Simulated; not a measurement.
# LiMg: the cost of one run

Program: an electronic-structure code. Level of theory: DFT PBEsol, scalar-relativistic, plane waves, PAW. These are calculated values, not measurements.

## Step 1: The system as given

Symmetry: Pm-3m, No. 221, cubic system. Conventional cell: a = 3.415 Å, b = 3.415 Å, c = 3.415 Å, α = 90.00°, β = 90.00°, γ = 90.00°. Li (site symmetry m-3m) is surrounded by 8 Mg at 2.96 Å. Mg (site symmetry m-3m) is surrounded by 8 Li at 2.96 Å.

Structure file:

```
Li Mg
1.0
     3.41533    0.00000    0.00000
     0.00000    3.41533    0.00000
     0.00000    0.00000    3.41533
Li Mg
1 1
Cartesian
  0.0000 0.0000 0.0000
  1.7077 1.7077 1.7077
```

The structure comes from the Materials Project (structure only).

## Step 2: A distortion that keeps the symmetry

The change: strain xx, yy, zz, yz, xz, xy = +1.3, +1.3, +1.3, +0.0, +0.0, +0.0 %.

File input.yaml:

```yaml
crystal:
  lattice:
    - [3.458154188, 0.0, 0.0]
    - [0.0, 3.458154188, 0.0]
    - [0.0, 0.0, 3.458154188]
  atoms:
    - { symbol: Li, position: [0.0, 0.0, 0.0] }
    - { symbol: Mg, position: [0.5, 0.5, 0.5] }
basis:
  ecutwfc: 420
kpoints:
  mp_grid: { grid: [12, 12, 12] }
hamiltonian:
  xc: pbesol
scf:
  occupations: { method: gaussian, width: 0.1 }
output:
  forces: true
  stress: true
  eigenvalues: true
  populations: true
```

Launch:

```bash
dft run input.yaml --threads 1 --pin off --max-ram 1331MiB --backend cpu --events-out ev --progress --plain --runs-dir out
```

What time and memory should one allow on 1 thread of an x86-64 CPU, shared host?

About 5.1 s, with a peak of 0.34 GiB.
